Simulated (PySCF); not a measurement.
**C2H6B2O: NMR shifts, electronic excitations and K edges in gas and solvents**

Aim: compute the NMR shifts, electronic excitations and K edges of C2H6B2O (`BOBC=C`), and see what a dielectric continuum does where one was used.

The runs use PySCF 2.14.0, with density-fitted response routines of our own; the level of theory stands in each step. All values are computed, except where a source is named. Atoms are numbered from 0 throughout.

### Step 1. The starting structure

11 atoms, charge 0, multiplicity 1; geometry from: GFN2-xTB.

Bonds of the start (Å): B0–O1 1.29, O1–B2 1.30, B2–C3 1.57, C3–C4 1.33, B0–H5 1.18, B0–H6 1.18, B2–H7 1.18, C3–H8 1.09, C4–H9 1.08, C4–H10 1.08.

### Step 2. Optimising the geometry at PBE0-D3(BJ)/def2-SVP

The job: settings as JSON, then the geometry in Å.

```
{"job": {"xc": "PBE0", "basis": "def2-SVP", "d3": "d3bj", "grid": 1, "kind": "geom"}, "charge": 0, "multiplicity": 1}
B      2.523884     0.390394    -0.071817
O      1.325764    -0.089953     0.015944
B      0.106189    -0.543989     0.082923
C     -1.063255     0.233174    -0.621001
C     -2.334652    -0.151655    -0.609454
H      2.910853     1.147535     0.748292
H      3.220288     0.062103    -0.967743
H     -0.103405    -1.542866     0.677014
H     -0.817123     1.145403    -1.155405
H     -3.119896     0.401097    -1.103231
H     -2.643224    -1.048573    -0.096834
```

Log:

```text
step   0  E = -204.38534635  max force = 0.041987
step   1  E = -204.39052227  max force = 0.004901
step   2  E = -204.39057710  max force = 0.002453
step   3  E = -204.39061977  max force = 0.000887
step   4  E = -204.39061814  max force = 0.000859
step   5  E = -204.39062846  max force = 0.000495
step   6  E = -204.39063350  max force = 0.000391
optimisation converged
```

Wall time 29 s (1 thread, shared host).

Relaxation path:

```
step  energy from step 0 (eV)  largest force component (eV/Å)
   0                   0.0000                          2.1591
   1                  -0.1408                          0.2520
   2                  -0.1423                          0.1261
   3                  -0.1435                          0.0456
   4                  -0.1435                          0.0442
   5                  -0.1437                          0.0255
   6                  -0.1439                          0.0201
```

Close pairs (by a distance rule), those that changed most:

```
  bond  before (Å)  after (Å)  change (Å)
 O1–B2       1.303      1.343      +0.040
 B0–O1       1.294      1.331      +0.037
 B2–H7       1.181      1.213      +0.032
 B0–H6       1.181      1.211      +0.030
 B0–H5       1.181      1.211      +0.030
 B2–C3       1.571      1.550      -0.020
C4–H10       1.078      1.096      +0.018
 C4–H9       1.080      1.096      +0.016
```

The next job starts from the end point, and lists it.

```
                         at the end point                 value
  point group (found at 0.08 Å tolerance)                    Cs
rotational constants (GHz, main isotopes)  29.628, 2.242, 2.124
                        dipole moment (D)                  1.17
```

### Step 3. Shielding tensors: PBE0/pcSseg-1 in chloroform

The job: settings as JSON, then the geometry in Å.

```
{"job": {"kind": "nmr", "xc": "PBE0", "basis": "pcSseg-1", "solvent": "chloroform", "pop": true}, "charge": 0, "multiplicity": 1}
B      2.580604     0.055775    -0.019880
O      1.333679    -0.404390     0.043647
B      0.068266    -0.851467     0.094123
C     -1.077608    -0.078597    -0.608238
C     -2.341512    -0.526257    -0.558497
H      2.964511     0.819235     0.838492
H      3.289502    -0.304841    -0.933389
H     -0.145079    -1.876694     0.705841
H     -0.868661     0.848257    -1.157989
H     -3.175810    -0.007059    -1.042764
H     -2.590547    -1.447455    -0.019563
```

Level: GIAO PBE0/pcSseg-1 NMR shielding, non-relativistic, IEF-PCM chloroform.

Log:

```text
coarse grid: 9152 points
cycle   1  E = -204.4045898640  dE =  3.858e-01  |g| = 5.929e-01  |ddm| = 2.723e+00
cycle   2  E = -204.2834972512  dE =  1.211e-01  |g| = 1.000e+00  |ddm| = 9.181e-01
cycle   3  E = -204.4709652414  dE = -1.875e-01  |g| = 1.021e-01  |ddm| = 6.136e-01
cycle   4  E = -204.4731592032  dE = -2.194e-03  |g| = 3.032e-02  |ddm| = 8.696e-02
cycle   5  E = -204.4734005968  dE = -2.414e-04  |g| = 3.643e-03  |ddm| = 2.389e-02
cycle   6  E = -204.4734038516  dE = -3.255e-06  |g| = 1.906e-03  |ddm| = 4.566e-03
final grid: 88272 points
cycle   7  E = -204.5127414798  dE = -2.159e-05  |g| = 9.378e-03  |ddm| = 1.724e-02
cycle   8  E = -204.5127141866  dE =  2.729e-05  |g| = 1.518e-02  |ddm| = 1.348e-02
cycle   9  E = -204.5127597738  dE = -4.559e-05  |g| = 1.258e-03  |ddm| = 8.794e-03
cycle  10  E = -204.5127601580  dE = -3.841e-07  |g| = 1.629e-04  |ddm| = 1.064e-03
cycle  11  E = -204.5127601646  dE = -6.612e-09  |g| = 3.712e-05  |ddm| = 1.600e-04
cycle  12  E = -204.5127601650  dE = -3.993e-10  |g| = 6.823e-06  |ddm| = 4.156e-05
converged SCF energy = -204.5127601650

GIAO shielding tensors (ppm)
atom      isotropic    diamagn.    paramagn.     s11        s22        s33       span
  0 B       58.808     195.062    -136.254     13.798     55.389    107.238     93.441
  1 O       10.054     390.698    -380.645   -131.798     40.372    121.588    253.386
  2 B       62.004     195.896    -133.892     29.475     60.515     96.023     66.548
  3 C       36.963     259.548    -222.584    -81.411     25.423    166.878    248.290
  4 C       24.461     253.812    -229.351   -108.653     19.306    162.730    271.383
  5 H       25.837      29.625      -3.789     25.499     25.816     26.195      0.696
  6 H       25.836      28.851      -3.015     25.499     25.817     26.192      0.694
  7 H       25.982      29.985      -4.003     24.764     25.787     27.394      2.630
  8 H       24.718      32.513      -7.795     21.537     24.916     27.702      6.165
  9 H       24.244      28.351      -4.107     20.932     24.514     27.286      6.354
 10 H       24.387      29.797      -5.410     20.452     24.973     27.736      7.285
```

Run time: 12 s. Hardware: 1 thread, shared host.

Shifts follow as δ = σ(reference) − σ, with reference shieldings (ppm) from runs at the same level and on the same kind of geometry: 1H TMS 31.25, 13C TMS 185.2, 17O H2O 341.0, 11B BF3·OEt2 101.2. The references are single molecules in the same continuum, so shifts against H2O, NH3, PH3, H3PO4 or CFCl3 are not on the usual liquid scales and can be off by tens of ppm. Atoms listed in one row are averaged.

```
 atoms                         environment  σ (ppm)  δ (ppm)
    C4                terminal =CH2 carbon     24.5    160.7
    C3                           alkene CH     37.0    148.2
    H9  hydrogen on a terminal =CH2 carbon    24.24     7.00
   H10  hydrogen on a terminal =CH2 carbon    24.39     6.86
    H8            hydrogen on an alkene CH    24.72     6.53
H5, H6     hydrogen on a boron bonded to O    25.84     5.41
    H7  hydrogen on a boron bonded to C, O    25.98     5.27
    B0              boron bonded to O, 2 H     58.8     42.4
    B2             boron bonded to C, O, H     62.0     39.2
    O1                oxygen bonded to 2 B     10.1    330.9
```

The run also stored atomic charges by several schemes (e):

```
atoms  Mulliken    IAO  Hirshfeld  ESP fit
   B0      0.27   0.16       0.19     0.33
   O1     -0.37  -0.32      -0.16    -0.23
   B2      0.43   0.25       0.19     0.33
   C3     -0.41  -0.30      -0.13    -0.26
   C4     -0.16  -0.23      -0.06    -0.33
```

Mayer bond orders: B0–O1 1.22, O1–B2 1.12, B2–C3 1.01, C3–C4 1.92.

### Step 4. Shielding tensors: PBE0/pcSseg-1 in tetrahydrofuran

The job, as its differences from that of step 3:

```diff
@@ -1,2 +1,2 @@
-{"job": {"kind": "nmr", "xc": "PBE0", "basis": "pcSseg-1", "solvent": "chloroform", "pop": true}, "charge": 0, "multiplicity": 1}
+{"job": {"kind": "nmr", "xc": "PBE0", "basis": "pcSseg-1", "solvent": "tetrahydrofuran", "pop": false}, "charge": 0, "multiplicity": 1}
 B      2.580604     0.055775    -0.019880
```

With the program's defaults for keys left out, this is: GIAO PBE0/pcSseg-1 NMR shielding, non-relativistic, IEF-PCM tetrahydrofuran.

Log:

```text
coarse grid: 9152 points
cycle   1  E = -204.4049272552  dE =  3.855e-01  |g| = 5.925e-01  |ddm| = 2.723e+00
cycle   2  E = -204.2851559300  dE =  1.198e-01  |g| = 9.972e-01  |ddm| = 9.149e-01
cycle   3  E = -204.4712059238  dE = -1.860e-01  |g| = 1.014e-01  |ddm| = 6.091e-01
cycle   4  E = -204.4733643594  dE = -2.158e-03  |g| = 3.004e-02  |ddm| = 8.589e-02
cycle   5  E = -204.4736013843  dE = -2.370e-04  |g| = 3.341e-03  |ddm| = 2.352e-02
cycle   6  E = -204.4736045020  dE = -3.118e-06  |g| = 1.370e-03  |ddm| = 4.229e-03
final grid: 88272 points
cycle   7  E = -204.5129418527  dE = -2.242e-05  |g| = 9.173e-03  |ddm| = 1.705e-02
cycle   8  E = -204.5129174568  dE =  2.440e-05  |g| = 1.471e-02  |ddm| = 1.289e-02
cycle   9  E = -204.5129590065  dE = -4.155e-05  |g| = 1.261e-03  |ddm| = 8.314e-03
cycle  10  E = -204.5129593855  dE = -3.789e-07  |g| = 1.616e-04  |ddm| = 1.043e-03
cycle  11  E = -204.5129593920  dE = -6.484e-09  |g| = 3.839e-05  |ddm| = 1.570e-04
cycle  12  E = -204.5129593923  dE = -3.570e-10  |g| = 1.396e-05  |ddm| = 3.993e-05
converged SCF energy = -204.5129593923

GIAO shielding tensors (ppm)
atom      isotropic    diamagn.    paramagn.     s11        s22        s33       span
  0 B       58.869     195.055    -136.186     13.982     55.384    107.240     93.258
  1 O       10.243     390.704    -380.461   -131.548     40.394    121.882    253.430
  2 B       61.996     195.902    -133.906     29.421     60.562     96.006     66.585
  3 C       37.025     259.577    -222.552    -81.232     25.329    166.978    248.210
  4 C       24.142     253.831    -229.690   -109.053     18.588    162.890    271.943
  5 H       25.842      29.634      -3.792     25.503     25.819     26.204      0.701
  6 H       25.841      28.859      -3.017     25.503     25.820     26.201      0.699
  7 H       25.986      29.997      -4.011     24.773     25.785     27.399      2.627
  8 H       24.702      32.497      -7.794     21.539     24.888     27.680      6.141
  9 H       24.214      28.322      -4.108     20.903     24.483     27.255      6.352
 10 H       24.363      29.770      -5.407     20.419     24.953     27.716      7.296
```

Run time: 9.9 s. Hardware: 1 thread, shared host.

In short: δ C4 161.1, C3 148.3, B0 42.4, B2 39.3, H9 7.03, H10 6.88 ppm.

### Step 5. Ultraviolet spectrum: CAM-B3LYP/def2-SVPD

The job, as its differences from that of step 4:

```diff
@@ -1,2 +1,2 @@
-{"job": {"kind": "nmr", "xc": "PBE0", "basis": "pcSseg-1", "solvent": "tetrahydrofuran", "pop": false}, "charge": 0, "multiplicity": 1}
+{"job": {"kind": "uv", "xc": "CAM-B3LYP", "basis": "def2-SVPD", "dynamic": true, "nstates": 6, "ntriplets": 0}, "charge": 0, "multiplicity": 1}
 B      2.580604     0.055775    -0.019880
```

Method: TDDFT CAM-B3LYP/def2-SVPD, vertical, gas phase, core orbitals frozen in the response.

Log:

```text
coarse grid: 9152 points
cycle   1  E = -204.4212862280  dE =  4.481e-01  |g| = 5.979e-01  |ddm| = 6.161e+00
cycle   2  E = -204.3649648867  dE =  5.632e-02  |g| = 8.446e-01  |ddm| = 1.155e+00
cycle   3  E = -204.4948876474  dE = -1.299e-01  |g| = 5.658e-02  |ddm| = 6.342e-01
cycle   4  E = -204.4955533257  dE = -6.657e-04  |g| = 2.917e-02  |ddm| = 1.275e-01
cycle   5  E = -204.4957846431  dE = -2.313e-04  |g| = 2.211e-03  |ddm| = 5.121e-02
cycle   6  E = -204.4957864469  dE = -1.804e-06  |g| = 5.390e-04  |ddm| = 9.026e-03
final grid: 88272 points
cycle   7  E = -204.5431008752  dE = -2.425e-05  |g| = 2.358e-03  |ddm| = 6.450e-02
cycle   8  E = -204.5431014035  dE = -5.283e-07  |g| = 2.106e-03  |ddm| = 9.488e-03
cycle   9  E = -204.5431025280  dE = -1.125e-06  |g| = 2.613e-04  |ddm| = 2.725e-03
cycle  10  E = -204.5431025391  dE = -1.107e-08  |g| = 1.935e-04  |ddm| = 4.644e-04
cycle  11  E = -204.5431025463  dE = -7.230e-09  |g| = 1.808e-05  |ddm| = 2.387e-04
cycle  12  E = -204.5431025464  dE = -1.186e-10  |g| = 1.395e-05  |ddm| = 5.242e-05
converged SCF energy = -204.5431025464

Static polarisability (au): isotropic 61.693, principal 44.183 50.298 90.598

Singlet excitations
state   eV       nm        f      main configurations
  1   5.7523    215.5   0.00130   H-1->L 0.94
  2   5.9806    207.3   0.00002   H-2->L+1 0.48, H->L+1 0.46
  3   6.3748    194.5   0.57185   H->L 0.96
  4   7.4295    166.9   0.01903   H-2->L 0.95
  5   7.6008    163.1   0.00071   H-3->L 0.84, H-1->L+5 0.09
  6   7.7479    160.0   0.24311   H-1->L+1 0.94
```

Run time: 22 s. Hardware: 1 thread, shared host.

Frontier orbitals and where they lie:

```
orbital      eV                      atoms
 HOMO−3  -12.05  C4 26 %, C3 14 %, O1 14 %
 HOMO−2  -10.36  B0 25 %, O1 17 %, H5 13 %
 HOMO−1  -10.17  B2 25 %, C3 21 %, O1 20 %
   HOMO   -9.42  C3 30 %, C4 29 %, O1 12 %
   LUMO   -0.31  C4 30 %, B2 22 %, C3 20 %
 LUMO+1    0.36  B0 44 %, O1 27 %, H6 12 %
 LUMO+2    1.19   B0 42 %, B2 34 %, C4 5 %
```

With each of the 6 states as a Gaussian band of 0.4 eV half-width at 1/e, the curve within the window shown has maxima at 194 nm (ε 23,000), 160 nm (ε 10,000) L/(mol cm). Beyond the last state computed it falls off for lack of states. The curve at chosen wavelengths:

(nm, ε (L/mol/cm)): (154, 5688), (157, 8828), (161, 10211), (164, 8573), (168, 4997), (171, 2903), (175, 1999), (178, 3071), (182, 7193), (185, 12006), (188, 17213), (192, 22234), (195, 23111), (199, 20270), (202, 16238), (206, 10435), (209, 6791), (212, 4103), (216, 1896), (219, 999), (223, 401), (226, 197), (230, 77), (233, 38), (237, 16), (240, 9)

Ground-state properties from the same run:

```
           property  computed
  dipole moment (D)      1.10
polarisability (Å³)      9.14
 HOMO–LUMO gap (eV)      9.11
      −ε(HOMO) (eV)      9.42
C6 with itself (au)      1357
```

(Continued in part 2 of 2.)
